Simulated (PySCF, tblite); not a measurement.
**C6H13B2N: geometry, infrared bands and NMR shifts**

What infrared bands and NMR shifts should C6H13B2N (`BN(B(C)C#C)C(C)C`) show?

Programs: tblite 0.8.0 and PySCF 2.14.0, with density-fitted response routines of our own. Each step states its level of theory. These are calculated values for one molecule in the gas phase, unless marked as measured. Atoms are numbered from 0 throughout.

### 1 The molecule as given

22 atoms, charge 0, multiplicity 1; geometry from: force field or distance geometry start.

Bonds of the start (Å): B0–N1 1.53, N1–B2 1.49, B2–C3 1.62, B2–C4 1.54, C4–C5 1.22, N1–C6 1.46, C6–C7 1.54, C6–C8 1.52, B0–H9 1.18, B0–H10 1.18, C3–H11 1.14, C3–H12 1.11, C3–H13 1.10, C5–H14 1.05, C6–H15 1.09, C7–H16 1.10, C7–H17 1.11, C7–H18 1.09, C8–H19 1.09, C8–H20 1.12, C8–H21 1.12.

### 2 Geometry optimisation with GFN2-xTB

The job: settings as JSON, then the geometry in Å.

```
{"job": {"kind": "relax", "xc": "GFN2-xTB", "basis": "xTB"}, "charge": 0, "multiplicity": 1}
B     -0.275400     1.141800    -1.508300
N     -0.040100     0.706900    -0.062900
B     -1.317300     0.121800     0.442400
C     -2.653400     0.971800     0.118100
C     -1.398200    -1.370600     0.815900
C     -1.476800    -2.555100     1.105500
C      1.061700    -0.245800    -0.134900
C      2.219600     0.563500    -0.737500
C      1.572900    -0.679500     1.227300
H     -0.518900     2.265000    -1.790100
H     -0.243600     0.292700    -2.329000
H     -3.500000     0.402300     0.615700
H     -2.793700     0.940100    -0.982300
H     -2.551100     1.999200     0.490600
H     -1.522100    -3.571000     1.373200
H      0.735200    -1.075500    -0.769200
H      2.046700     0.821900    -1.788100
H      2.273000     1.523900    -0.179200
H      3.135000     0.005800    -0.546400
H      1.270800    -1.688200     1.523400
H      1.274000     0.124500     1.954400
H      2.691400    -0.676000     1.160600
```

On the command line:

```sh
> OMP_NUM_THREADS=1 python probes_run.py task.json out
```

This one command runs all jobs of the session in turn.

The log of the run:

```text
step      E/eV     max force
  0    -674.49084    3.010
  1    -674.74368    3.789
  2    -674.80015    3.611
  3    -675.01417    0.701
  4    -675.08083    0.674
  5    -675.16824    0.845
  6    -675.22958    0.740
  7    -675.32189    0.686
  8    -675.38587    0.555
  9    -675.43256    0.475
 10    -675.46725    0.442
 11    -675.49711    0.359
 12    -675.52787    0.425
 13    -675.55660    0.444
 14    -675.57854    0.345
 15    -675.59748    0.337
 16    -675.61999    0.342
 17    -675.64562    0.391
 18    -675.66786    0.330
 19    -675.68730    0.336
 20    -675.71130    0.307
 21    -675.74244    0.495
 22    -675.77427    0.525
 23    -675.79831    0.399
 24    -675.80853    0.402
 25    -675.82698    0.330
 26    -675.84400    0.422
 27    -675.86899    0.441
 28    -675.88241    0.326
 29    -675.89742    0.250
 30    -675.91292    0.265
 31    -675.92688    0.274
 32    -675.93302    0.424
 33    -675.94073    0.170
 34    -675.94566    0.128
 35    -675.95145    0.169
 36    -675.95667    0.198
 37    -675.96116    0.144
 38    -675.96407    0.099
 39    -675.96646    0.093
 40    -675.96883    0.093
 41    -675.97063    0.092
 42    -675.97192    0.107
 43    -675.97319    0.071
 44    -675.97517    0.086
 45    -675.97751    0.103
 46    -675.97988    0.104
 47    -675.98210    0.086
 48    -675.98449    0.103
 49    -675.98709    0.117
 50    -675.98950    0.107
 51    -675.99155    0.105
 52    -675.99376    0.113
 53    -675.99652    0.154
 54    -675.99952    0.148
 55    -676.00293    0.115
 56    -676.00656    0.136
 57    -676.00996    0.112
 58    -676.01353    0.135
 59    -676.01719    0.122
 60    -676.01958    0.089
 61    -676.02148    0.146
 62    -676.02348    0.107
 63    -676.02823    0.114
 64    -676.03099    0.104
 65    -676.03377    0.121
 66    -676.03551    0.087
 67    -676.03691    0.089
 68    -676.03817    0.120
 69    -676.03971    0.110
 70    -676.04145    0.117
 71    -676.04305    0.072
 72    -676.04439    0.087
 73    -676.04576    0.102
 74    -676.04774    0.116
 75    -676.05069    0.133
 76    -676.05426    0.133
 77    -676.05788    0.143
 78    -676.06190    0.147
 79    -676.06649    0.189
 80    -676.07133    0.208
 81    -676.07479    0.177
 82    -676.07787    0.126
 83    -676.07999    0.128
 84    -676.08335    0.115
 85    -676.08670    0.145
 86    -676.09264    0.195
 87    -676.09841    0.182
 88    -676.10327    0.160
 89    -676.10577    0.129
 90    -676.10713    0.123
 91    -676.10922    0.130
 92    -676.11198    0.189
 93    -676.11599    0.160
 94    -676.11845    0.134
 95    -676.12109    0.144
 96    -676.12311    0.175
 97    -676.12615    0.213
 98    -676.12961    0.146
 99    -676.13233    0.085
100    -676.13412    0.078
101    -676.13551    0.076
102    -676.13665    0.155
103    -676.13747    0.073
104    -676.13831    0.065
105    -676.13906    0.053
106    -676.13963    0.048
107    -676.14044    0.117
108    -676.14152    0.083
109    -676.14344    0.102
110    -676.14610    0.105
111    -676.14825    0.092
112    -676.15015    0.104
113    -676.15190    0.114
114    -676.15359    0.104
115    -676.15515    0.081
116    -676.15647    0.062
117    -676.15744    0.055
118    -676.15830    0.101
119    -676.15918    0.074
120    -676.16062    0.070
121    -676.16155    0.065
122    -676.16236    0.074
123    -676.16315    0.081
124    -676.16422    0.080
125    -676.16568    0.083
126    -676.16799    0.106
127    -676.17052    0.101
128    -676.17240    0.091
129    -676.17364    0.082
130    -676.17503    0.116
131    -676.17673    0.110
132    -676.17859    0.072
133    -676.17996    0.070
134    -676.18160    0.068
135    -676.18321    0.069
136    -676.18481    0.071
137    -676.18614    0.091
138    -676.18735    0.108
139    -676.18899    0.142
140    -676.19117    0.119
141    -676.19419    0.095
142    -676.19524    0.088
143    -676.19653    0.075
144    -676.19782    0.086
145    -676.19942    0.100
146    -676.20129    0.124
147    -676.20358    0.128
148    -676.20640    0.147
149    -676.20984    0.129
150    -676.21331    0.164
151    -676.21726    0.138
152    -676.22071    0.106
153    -676.22264    0.094
154    -676.22432    0.097
155    -676.22622    0.102
156    -676.22813    0.103
157    -676.22985    0.104
158    -676.23134    0.118
159    -676.23284    0.100
160    -676.23485    0.109
161    -676.23772    0.118
162    -676.24028    0.112
163    -676.24190    0.125
164    -676.24313    0.125
165    -676.24468    0.089
166    -676.24615    0.061
167    -676.24709    0.075
168    -676.24762    0.058
169    -676.24802    0.060
170    -676.24841    0.044
171    -676.24893    0.054
172    -676.24957    0.061
173    -676.25043    0.077
174    -676.25146    0.085
175    -676.25229    0.108
176    -676.25286    0.069
177    -676.25336    0.038
178    -676.25389    0.043
179    -676.25440    0.038
180    -676.25483    0.035
181    -676.25520    0.039
182    -676.25552    0.050
183    -676.25580    0.058
184    -676.25601    0.032
185    -676.25617    0.023
186    -676.25622    0.020
187    -676.25628    0.018
188    -676.25634    0.017
189    -676.25639    0.018
190    -676.25644    0.021
191    -676.25650    0.017
192    -676.25656    0.013
193    -676.25662    0.012
194    -676.25667    0.013
195    -676.25672    0.015
196    -676.25676    0.014
197    -676.25682    0.021
198    -676.25688    0.022
199    -676.25695    0.020
200    -676.25703    0.024
201    -676.25713    0.026
202    -676.25727    0.021
203    -676.25744    0.022
204    -676.25757    0.019
205    -676.25766    0.020
206    -676.25772    0.020
207    -676.25779    0.018
208    -676.25787    0.020
209    -676.25795    0.022
210    -676.25805    0.026
211    -676.25817    0.025
212    -676.25833    0.028
213    -676.25850    0.038
214    -676.25864    0.035
215    -676.25876    0.031
216    -676.25883    0.062
217    -676.25896    0.032
218    -676.25908    0.021
219    -676.25925    0.027
220    -676.25937    0.028
221    -676.25961    0.044
222    -676.25986    0.062
223    -676.26011    0.074
224    -676.26051    0.044
225    -676.26091    0.036
226    -676.26123    0.042
227    -676.26155    0.051
228    -676.26194    0.052
229    -676.26261    0.052
230    -676.26189    0.233
231    -676.26388    0.080
232    -676.26449    0.071
233    -676.26521    0.143
234    -676.26583    0.069
235    -676.26636    0.042
236    -676.26704    0.042
237    -676.26751    0.049
238    -676.26793    0.046
239    -676.26840    0.040
240    -676.26885    0.035
241    -676.26886    0.126
242    -676.26968    0.056
243    -676.27001    0.033
244    -676.27049    0.038
245    -676.27070    0.045
246    -676.27127    0.066
247    -676.27168    0.050
248    -676.27208    0.061
249    -676.27230    0.037
250    -676.27252    0.034
251    -676.27268    0.032
252    -676.27282    0.041
253    -676.27294    0.023
254    -676.27317    0.027
255    -676.27342    0.028
256    -676.27361    0.034
257    -676.27391    0.036
258    -676.27409    0.061
259    -676.27417    0.097
260    -676.27451    0.034
261    -676.27470    0.033
262    -676.27523    0.032
263    -676.27543    0.032
264    -676.27561    0.030
265    -676.27574    0.015
266    -676.27580    0.022
267    -676.27584    0.012
268    -676.27587    0.009
```

Relaxation path: (not every step is listed)

```csv
step,energy from step 0 (eV),largest force (eV/Å)
0,0.0000,3.0097
1,-0.2528,3.7887
2,-0.3093,3.6109
3,-0.5233,0.7008
4,-0.5900,0.6740
5,-0.6774,0.8446
6,-0.7387,0.7396
7,-0.8311,0.6856
8,-0.8950,0.5553
33,-1.4499,0.1699
58,-1.5227,0.1346
83,-1.5891,0.1281
108,-1.6507,0.0835
133,-1.6891,0.0696
158,-1.7405,0.1183
183,-1.7650,0.0576
208,-1.7670,0.0203
233,-1.7744,0.1433
258,-1.7832,0.0605
263,-1.7846,0.0319
264,-1.7848,0.0300
265,-1.7849,0.0147
266,-1.7850,0.0224
267,-1.7850,0.0121
268,-1.7850,0.0095
```

Distances of close pairs at the start and the end, largest changes first:

```csv
bond,before (Å),after (Å),change (Å)
B0–N1,1.528,1.410,-0.117
N1–B2,1.493,1.428,-0.065
C3–H11,1.135,1.088,-0.047
C8–H20,1.124,1.086,-0.038
C8–H21,1.120,1.088,-0.033
B2–C3,1.616,1.587,-0.029
C7–H17,1.112,1.086,-0.026
C3–H12,1.110,1.088,-0.022
```

The end geometry stands in the next job.

### 3 Vibrational analysis with GFN2-xTB

The job: settings as JSON, then the geometry in Å.

```
{"job": {"kind": "ir", "xc": "GFN2-xTB", "basis": "xTB"}, "charge": 0, "multiplicity": 1}
B     -0.061936     1.858050    -0.494258
N     -0.148847     0.495079    -0.142292
B     -1.392922    -0.185457     0.028640
C     -2.804158     0.502681    -0.203011
C     -1.413680    -1.645606     0.453230
C     -1.502650    -2.798644     0.790679
C      1.091985    -0.267695     0.074597
C      1.938539    -0.320331    -1.197297
C      1.888067     0.295768     1.251775
H     -1.034186     2.480217    -0.670671
H      0.978965     2.383198    -0.611025
H     -3.628049    -0.189563    -0.043377
H     -2.893955     0.891685    -1.215089
H     -2.949500     1.346612     0.468093
H     -1.571447    -3.806797     1.084042
H      0.804203    -1.294920     0.325822
H      1.347460    -0.713916    -2.021667
H      2.295336     0.668642    -1.469838
H      2.796508    -0.970818    -1.043778
H      1.265756     0.319580     2.144062
H      2.230997     1.304819     1.041536
H      2.753103    -0.333199     1.448976
```

The log of the run:

```text
mode    cm-1     km/mol
  1      28.3      0.01
  2      53.9      0.06
  3     113.0      1.05
  4     122.5      0.26
  5     168.9      0.01
  6     200.0      0.11
  7     209.8      0.17
  8     235.8      0.52
  9     246.3      0.20
 10     290.6      0.21
 11     328.0      0.01
 12     342.1      0.61
 13     406.5      0.28
 14     441.7      4.27
 15     443.2      1.64
 16     510.4      0.94
 17     538.3      6.90
 18     656.6      3.23
 19     668.6     18.09
 20     690.0     10.56
 21     813.6      4.37
 22     841.8     44.41
 23     862.4    195.46
 24     878.3      3.45
 25     931.3      0.62
 26     943.7      5.18
 27     975.4      0.41
 28    1011.3      2.92
 29    1099.0     21.68
 30    1129.4     76.81
 31    1148.3     13.32
 32    1174.8      9.67
 33    1203.2     31.19
 34    1279.3    196.90
 35    1317.4    236.65
 36    1320.7      8.78
 37    1380.1    267.18
 38    1386.8     50.33
 39    1398.0      8.10
 40    1412.2      3.56
 41    1486.3      0.74
 42    1490.7      0.08
 43    1494.9      2.36
 44    1496.5      1.81
 45    1497.4      2.02
 46    1501.7      1.92
 47    2202.8     35.04
 48    2621.7    177.81
 49    2669.9    148.58
 50    2929.7     19.59
 51    3021.0     31.21
 52    3028.6     35.60
 53    3029.7     25.37
 54    3033.1     18.88
 55    3034.6     21.81
 56    3037.8     66.84
 57    3038.9     21.29
 58    3051.3      6.99
 59    3055.8     45.37
 60    3357.2      3.07
```

Which atoms move in the most intense modes:

```csv
cm⁻¹,km/mol,atoms
862,195.5,"H10 37 %, H9 31 %, B0 24 %"
1129,76.8,B2 62 %
1279,196.9,"B2 37 %, N1 28 %, H10 13 %, B0 10 %"
1317,236.7,"H15 39 %, B0 12 %, C6 12 %, N1 12 %"
1380,267.2,"H15 33 %, N1 28 %, B0 13 %"
2622,177.8,H10 90 %
2670,148.6,H9 89 %
3038,66.8,"H21 46 %, H18 44 %"
```

### 4 Chemical shifts: PBE0/pcSseg-1

The job, as its differences from that of step 3:

```diff
@@ -1,2 +1,2 @@
-{"job": {"kind": "ir", "xc": "GFN2-xTB", "basis": "xTB"}, "charge": 0, "multiplicity": 1}
+{"job": {"kind": "nmr", "xc": "PBE0", "basis": "pcSseg-1"}, "charge": 0, "multiplicity": 1}
 B     -0.061936     1.858050    -0.494258
```

With the program's defaults for keys left out, this is: GIAO PBE0/pcSseg-1 NMR shielding, non-relativistic, gas phase.

The log of the run:

```text
coarse grid: 17816 points
cycle   1  E = -340.3239094644  dE =  8.614e-01  |g| = 5.389e-01  |ddm| = 4.005e+00
cycle   2  E = -340.3079943111  dE =  1.592e-02  |g| = 6.000e-01  |ddm| = 1.019e+00
cycle   3  E = -340.3931488925  dE = -8.515e-02  |g| = 1.860e-01  |ddm| = 5.551e-01
cycle   4  E = -340.4015194039  dE = -8.371e-03  |g| = 4.190e-02  |ddm| = 1.465e-01
cycle   5  E = -340.4019235301  dE = -4.041e-04  |g| = 1.336e-02  |ddm| = 3.589e-02
cycle   6  E = -340.4019621471  dE = -3.862e-05  |g| = 4.173e-03  |ddm| = 1.217e-02
cycle   7  E = -340.4019658052  dE = -3.658e-06  |g| = 8.449e-04  |ddm| = 3.408e-03
final grid: 170496 points
cycle   8  E = -340.4528885692  dE = -8.416e-05  |g| = 9.294e-03  |ddm| = 5.527e-02
cycle   9  E = -340.4528827575  dE =  5.812e-06  |g| = 1.056e-02  |ddm| = 1.691e-02
cycle  10  E = -340.4529102996  dE = -2.754e-05  |g| = 1.878e-03  |ddm| = 9.188e-03
cycle  11  E = -340.4529110588  dE = -7.592e-07  |g| = 6.430e-04  |ddm| = 1.666e-03
cycle  12  E = -340.4529111499  dE = -9.109e-08  |g| = 2.394e-04  |ddm| = 5.874e-04
cycle  13  E = -340.4529111631  dE = -1.324e-08  |g| = 6.297e-05  |ddm| = 1.932e-04
cycle  14  E = -340.4529111640  dE = -9.055e-10  |g| = 1.449e-05  |ddm| = 5.722e-05
converged SCF energy = -340.4529111640

GIAO shielding tensors (ppm)
atom      isotropic    diamagn.    paramagn.     s11        s22        s33       span
  0 B       52.425     199.129    -146.704     10.316     20.485    126.474    116.159
  1 N       43.686     325.756    -282.069    -98.022    -11.368    240.449    338.471
  2 B       54.460     191.888    -137.428      5.833     55.123    102.424     96.591
  3 C      177.366     251.866     -74.501    166.392    177.676    188.030     21.638
  4 C       90.532     259.049    -168.517    -22.142     -1.417    295.155    317.296
  5 C       70.981     262.528    -191.547      5.915     24.355    182.672    176.757
  6 C      129.960     243.335    -113.375    112.929    117.109    159.842     46.913
  7 C      159.245     248.297     -89.052    140.535    152.172    185.028     44.493
  8 C      159.101     248.318     -89.217    140.552    151.769    184.981     44.428
  9 H       25.997      33.158      -7.162     23.599     25.401     28.990      5.391
 10 H       25.908      33.043      -7.136     21.663     26.203     29.858      8.195
 11 H       30.675      28.443       2.232     26.174     30.205     35.645      9.471
 12 H       30.967      30.191       0.776     26.695     29.490     36.715     10.020
 13 H       30.941      30.085       0.855     26.670     29.418     36.735     10.065
 14 H       28.291      34.288      -5.997     24.532     25.262     35.079     10.547
 15 H       26.678      33.678      -7.000     22.021     24.669     33.345     11.324
 16 H       30.534      30.999      -0.464     26.358     28.991     36.255      9.897
 17 H       30.259      31.303      -1.043     26.639     29.129     35.010      8.371
 18 H       30.568      30.164       0.404     26.663     27.804     37.238     10.575
 19 H       30.488      31.047      -0.559     26.272     29.044     36.147      9.875
 20 H       30.290      31.319      -1.028     26.670     29.169     35.032      8.362
 21 H       30.572      30.199       0.373     26.689     27.780     37.248     10.559
```

Wall time 2.5 min (1 thread of Intel Xeon at 2.50GHz, shared host); peak memory 0.92 GiB.

Shifts follow as δ = σ(reference) − σ, with reference shieldings (ppm) from runs at the same level and on the same kind of geometry: ¹H TMS 31.72, ¹³C TMS 186.9, ¹⁵N NH3 267.7, ¹¹B BF3·OEt2 100.1. The references are single molecules in the gas phase, so shifts against H2O, NH3 or PH3 are not on the usual liquid scales. Atoms listed in one row are averaged.

```csv
atoms,environment,σ (ppm),δ (ppm),δ scaled to CDCl3
C5,terminal alkyne carbon,71.0,115.9,111.2
C4,alkyne carbon,90.5,96.4,92.2
C6,sp3 CH bonded to N,130.0,57.0,53.7
"C7, C8",methyl carbon,159.2,27.8,25.2
C3,methyl carbon bonded to B,177.4,9.6,7.4
"H9, H10",hydrogen on a boron bonded to N,25.95,5.76,–
H15,hydrogen on an sp3 CH bonded to N,26.68,5.04,4.86
H14,hydrogen on a terminal alkyne carbon,28.29,3.43,3.34
"H16, H17, H18, H19, H20, H21",hydrogen on a methyl carbon,30.45,1.26,1.30
"H11, H12, H13",hydrogen on a methyl carbon bonded to B,30.86,0.86,0.91
B0,"boron bonded to N, 2 H",52.4,47.6,–
B2,"boron bonded to 2 C, N",54.5,45.6,–
N1,"nitrogen bonded to C, 2 B",43.7,224.0,–
```

The scaled column applies a straight-line fit of computed shieldings to shifts measured in CDCl3 (root-mean-square error 0.16 ppm for H, 1.9 ppm for C).

Charges from the same density, by scheme (e):

```csv
atoms,Mulliken,IAO,Hirshfeld,ESP fit
B0,0.12,0.03,0.14,0.26
N1,-0.60,-0.27,-0.14,-0.44
B2,0.60,0.28,0.21,0.68
C3,-0.53,-0.57,-0.19,-0.67
C4,-0.09,-0.14,-0.10,-0.35
C5,-0.25,-0.20,-0.08,-0.24
C6,-0.17,0.01,0.03,0.55
"C7, C8",-0.21,-0.42,-0.12,-0.59
```

Mayer bond orders: B0–N1 1.21, N1–B2 1.11, B2–C3 1.04, B2–C4 0.94, C4–C5 2.52, N1–C6 0.88, C6–C7 1.04, C6–C8 1.04.

The fields below are evaluated on a grid from the run's orbitals.

Frontier orbitals at PBE0/pcSseg-1, with the share of their density that lies nearest to each atom:

```csv
orbital,energy (eV),lies on
HOMO,-7.94,C5 42 %; C4 32 %
LUMO,-1.55,B2 30 %; B0 19 %; C5 16 %
```

ELF in a plane through or near 12 of the atoms.

Ten even steps from '0' (0.00) to '9' (1.00):
```
0000000000000000000000000000
0000000000000000000000000000
0000000000000000000000000000
0000000000000000000000000000
0000000003651189970000000000
0000000029997499980000000000
0000000019999179930111000000
0000000003996414202653100000
0000000000004875146326641000
0000000001447649219689997000
0000000003561655124369995000
0000000001389805987200000000
0000000000299915345741000000
0000000000066117866764100000
0000000000000036624742000000
0000000000000013799940000000
0000000000000000799940000000
0000000000000000013100000000
0000000000000000000000000000
0000000000000000000000000000
```
The map spans 12.5 Å across and 12.7 Å up, centred on the molecule. Atoms in the plane (x, y in Å): B0 (-0.1, 1.9), N1 (0.1, 0.5), B2 (1.4, 0.0), C3 (2.7, 0.8), C4 (1.6, -1.5), C5 (1.8, -2.7), C6 (-1.1, -0.4), H9 (0.8, 2.7), H10 (-1.2, 2.3), H11 (3.6, 0.2), H14 (2.0, -3.8), H15 (-0.7, -1.4).

log10 of the density (e/Å³) in the same plane.

Ten even steps from '0' (-4.0) to '9' (1.4):
```
0000000000000000000000000000
0000000000000000000000000000
0000000000000000000000000000
0000000001122222221000000000
0000000123344455432110000000
0000000134566667653322210000
0000001235787777654554321000
0000012335667976555665432100
0000023344556787667987643100
0000123456677887777777754200
0000123456797777887666653100
0000123455677756777544332000
0000123344567656797654310000
0000011223345456788654310000
0000000001122345788654210000
0000000000001245677643210000
0000000000000123456532100000
0000000000000001233210000000
0000000000000000001000000000
0000000000000000000000000000
```
The map spans 12.5 Å across and 12.7 Å up, centred on the molecule. Atoms in the plane (x, y in Å): B0 (-0.1, 1.9), N1 (0.1, 0.5), B2 (1.4, 0.0), C3 (2.7, 0.8), C4 (1.6, -1.5), C5 (1.8, -2.7), C6 (-1.1, -0.4), H9 (0.8, 2.7), H10 (-1.2, 2.3), H11 (3.6, 0.2), H14 (2.0, -3.8), H15 (-0.7, -1.4).

On the surface of density 0.002 e/bohr³ the electrostatic potential runs from -0.73 V near C5 to 1.39 V near H14.

### 5 Outcome

| quantity | value |
| --- | --- |
| strongest single infrared mode (GFN2-xTB) | 1380 cm⁻¹, 267 km/mol |
| zero-point energy (GFN2-xTB) | 113.3 kcal/mol |
| ¹³C shifts against TMS (PBE0/pcSseg-1, means over atoms taken as alike) | 115.9, 96.4, 57.0, 27.8, 9.6 ppm |
| ¹H shifts against TMS (PBE0/pcSseg-1, means over atoms taken as alike) | 5.76, 5.04, 3.43, 1.26, 0.86 ppm |
| ¹¹B shifts against BF3·OEt2 (PBE0/pcSseg-1) | 47.6, 45.6 ppm |
| ¹⁵N shifts against NH3 (PBE0/pcSseg-1) | 224.0 ppm |
| surface potential, least and greatest | -0.73 V and 1.39 V |

In words: Over 268 steps the energy fell by 1.785 eV; of the bonded pairs, B0–N1 changed most, 1.528 to 1.410 Å. No mode is imaginary among the 60: a minimum at this level. The strongest single mode, at 1380 cm⁻¹, is carried by H15, N1, B0. Unscaled tight-binding wavenumbers are off by several per cent, some by more. Its intensities can rank the bands wrongly. At PBE0/pcSseg-1: Shielding is most anisotropic at N1 (span 338 ppm, paramagnetic term -282 ppm). By nearest atom (PBE0/pcSseg-1), the HOMO sits on C5 42 %; C4 32 % and the LUMO on B2 30 %; B0 19 %.
